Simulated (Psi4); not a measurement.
# CH3Cl2Si (SMILES [CH2][SiH](Cl)Cl) at UBLYP/6-31G(d) (spherical functions)

Aim: the vertical doublet–quartet gap of CH3Cl2Si at UBLYP/6-31G* (spherical functions), from 2 runs. 

The results are computed with Psi4 1.11.

## (1) The molecule

CH3Cl2Si: 7 atoms, total charge 0, spin state doublet. As SMILES, `[CH2][SiH](Cl)Cl`. Geometry: relaxed at PBE0-D4/def2-TZVP. This is one conformer, not always the lowest.

Bond lengths: C1–Si2 1.823 Å, Si2–Cl3 2.049 Å, Si2–Cl4 2.049 Å, C1–H5 1.085 Å, C1–H6 1.085 Å, Si2–H7 1.475 Å. Angles: C1–Si2–Cl3 110.0°, C1–Si2–Cl4 110.0°, Cl3–Si2–Cl4 107.9°, C1–Si2–H7 112.5°, Cl3–Si2–H7 108.1°, Cl4–Si2–H7 108.2°, Si2–C1–H5 122.1°, Si2–C1–H6 122.1°, H5–C1–H6 115.8°.

## (2) A single-point energy at UBLYP/6-31G(d) (spherical functions)

File ch3cl2si.inp:

```
memory 2.2 GB

molecule geom {
  0 2
  C
  Si 1 r2
  Cl 2 r3 1 a3
  Cl 2 r4 1 a4 3 d4
  H 1 r5 2 a5 4 d5
  H 1 r6 5 a6 2 d6
  H 2 r7 1 a7 5 d7

  r2 = 1.822577
  r3 = 2.049014
  a3 = 110.0375
  r4 = 2.048751
  a4 = 109.98181
  d4 = -118.70851
  r5 = 1.084948
  a5 = 122.14119
  d5 = -58.24878
  r6 = 1.085069
  a6 = 115.80329
  d6 = 179.84052
  r7 = 1.475195
  a7 = 112.53432
  d7 = -178.91823
  symmetry c1
}

set {
  basis                6-31G*
  reference            uks
  puream               true
  e_convergence        1e-09
  d_convergence        1e-08
  scf_type             pk
  dft_radial_points    99
  dft_spherical_points 590
  maxiter              100
}

result, w = energy("blyp", return_wfn=True)
oeprop(w, "DIPOLE", "LOWDIN_CHARGES", "MAYER_INDICES", title="BLYP")
```

Started as:

```sh
$ psi4 -i ch3cl2si.inp -o ch3cl2si.out -n 1
```

ch3cl2si.out:

```text
[...]
  Running in c1 symmetry.
[...]
  Nuclear repulsion =  261.789124727627154
[...]
  Multiplicity = 2
[...]
  Nalpha       = 29
  Nbeta        = 28
[...]
    Number of basis functions: 74
[...]
   @UKS iter   1: -1249.44490196343759    6.85853e-02   9.38346e-03 DIIS/ADIIS
[...]
   @UKS iter  13: -1249.73904878885082   -2.95586e-12   7.51833e-09 DIIS
[...]
   @S^2 Observed:                7.527237154E-01
[...]
    Orbital Energies [Eh]
    ---------------------
    Alpha Occupied:
       1A   -100.725772     2A   -100.725738     3A    -65.544595
       4A     -9.950182     5A     -9.173092     6A     -9.173029
       7A     -7.003426     8A     -7.003392     9A     -6.996685
      10A     -6.996651    11A     -6.996304    12A     -6.996265
      13A     -5.121086    14A     -3.542108    15A     -3.540216
      16A     -3.537152    17A     -0.769367    18A     -0.743824
      19A     -0.636177    20A     -0.477286    21A     -0.404613
      22A     -0.367502    23A     -0.358144    24A     -0.350168
      25A     -0.295558    26A     -0.289443    27A     -0.278759
      28A     -0.275554    29A     -0.216353
    Alpha Virtual:
[...]
  @UKS Final Energy: -1249.73904878885082
   => Energetics <=
    Nuclear Repulsion Energy =            261.7891247276271542
    One-Electron Energy =               -2246.5310734095664884
    Two-Electron Energy =                 818.9932037946761056
    DFT Exchange-Correlation Energy =     -83.9903039015874100
    Empirical Dispersion Energy =           0.0000000000000000
    VV10 Nonlocal Energy =                  0.0000000000000000
    Total Energy =                      -1249.7390487888508233
[...]
 Multipole Moments:
 ------------------------------------------------------------------------------------
     Multipole            Electronic (a.u.)      Nuclear  (a.u.)        Total (a.u.)
 ------------------------------------------------------------------------------------
 L = 1.  Multiply by 2.5417464519 to convert [e a0] to [Debye]
 Dipole X            :         -2.7584992            3.1613071            0.4028079
 Dipole Y            :         -1.6316107            1.8689052            0.2372944
 Dipole Z            :          4.7149983           -5.4551992           -0.7402009
 Magnitude           :                                                    0.8754772
[...]
```

It took 24 s on 1 thread of Intel Xeon Platinum 8259CL at 2.50GHz (Skylake/Cascade Lake), shared host; peak memory 0.94 GiB.

## (3) The quartet: energy and forces at UBLYP/6-31G(d) (spherical functions)

File ch3cl2si.in:

```
memory 2200 MB

molecule m {
  0 4
  C     -0.692700     0.892600     0.197500
  Si     0.466300    -0.499500    -0.003900
  Cl     1.593800    -0.235400    -1.694300
  Cl    -0.574000    -2.252500    -0.209200
  H     -1.447700     1.127200    -0.545500
  H     -0.668800     1.540600     1.067500
  H      1.384500    -0.641000     1.142000
  units angstrom
  symmetry c1
  no_reorient
  no_com
}

set {
  reference uks
  puream true
  e_convergence 1e-09
  d_convergence 1e-08
  scf_type pk
  dft_radial_points 99
  dft_spherical_points 590
  maxiter 100
}

E, wfn = gradient("blyp/6-31G*", return_wfn=True)
oeprop(wfn, "DIPOLE", "MULLIKEN_CHARGES", "MAYER_INDICES", title="BLYP")
print_variables()
```

Started as:

```sh
$ psi4 ch3cl2si.in ch3cl2si.out -n 1
```

ch3cl2si.out (excerpt; [...] marks lines left out):

```text
[...]
  Running in c1 symmetry.
[...]
  Nuclear repulsion =  261.789143782980091
[...]
  Multiplicity = 4
[...]
  Nalpha       = 30
  Nbeta        = 27
[...]
    Number of basis functions: 74
[...]
   @UKS iter   1: -1249.12837110958435    3.85117e-01   9.89602e-03 ADIIS/DIIS
[...]
   @UKS iter  20: -1249.47911810797586   -3.41061e-12   4.16162e-09 DIIS
[...]
   @S^2 Observed:                3.753679634E+00
[...]
  @UKS Final Energy: -1249.47911810797586
   => Energetics <=
    Nuclear Repulsion Energy =            261.7891437829800907
    One-Electron Energy =               -2246.3144787933470070
    Two-Electron Energy =                 819.0092175325059998
    DFT Exchange-Correlation Energy =     -83.9630006301149194
    Empirical Dispersion Energy =           0.0000000000000000
    VV10 Nonlocal Energy =                  0.0000000000000000
    Total Energy =                      -1249.4791181079758644
[...]
  -Total Gradient:
     Atom            X                  Y                   Z
    ------   -----------------  -----------------  -----------------
       1        0.005028838280    -0.016199161434    -0.014196435087
       2       -0.004596521863    -0.010121426384    -0.017178985345
       3       -0.058147143870    -0.033731825767     0.062452136175
       4        0.056471407447     0.073792845470    -0.014764363284
       5        0.004736296513     0.000826598261     0.007664747091
       6        0.002576423605    -0.008499279421    -0.007504827294
       7       -0.006073059765    -0.006063806900    -0.016472025529
[...]
 Multipole Moments:
 ------------------------------------------------------------------------------------
     Multipole            Electronic (a.u.)      Nuclear  (a.u.)        Total (a.u.)
 ------------------------------------------------------------------------------------
[...]
  Mulliken Charges: (a.u.)
   Center  Symbol    Alpha    Beta     Spin     Total
       1     C     3.74155  2.62186  1.11969 -0.36342
       2    SI     7.54239  6.56780  0.97459 -0.11019
       3    CL     8.68020  8.29762  0.38259  0.02218
       4    CL     8.67917  8.29343  0.38574  0.02739
       5     H     0.39667  0.41832 -0.02165  0.18502
       6     H     0.40574  0.41238 -0.00664  0.18188
       7     H     0.55427  0.38859  0.16568  0.05714
   Total alpha = 30.00000, Total beta = 27.00000, Total charge = -0.00000
  Mayer Bond Indices:
[...]
```

Run time: 39 s. Hardware: 1 thread of Intel Xeon Platinum 8259CL at 2.50GHz (Skylake/Cascade Lake), shared host; peak memory 0.93 GiB.

## (4) What came out

At UBLYP/6-31G* (spherical functions):

| quantity | value |
| --- | --- |
| doublet: total energy | -1249.73905 Eh |
| doublet: dipole moment | 2.23 D |
| doublet: HOMO energy (highest over α and β) | -5.89 eV |
| doublet: LUMO energy (lowest over α and β) | -3.97 eV |
| doublet: ⟨S²⟩ | 0.753 |
| quartet: total energy | -1249.47912 Eh |
| quartet: dipole moment | 2.20 D |
| quartet: HOMO energy (highest over α and β) | -0.46 eV |
| quartet: ⟨S²⟩ | 3.754 |
| quartet: largest force on an atom | 4.838 eV/Å |
| vertical energy of the quartet above the doublet | 7.073 eV |

What this shows: At this shape the quartet lies 7.07 eV (163 kcal/mol) above the doublet.
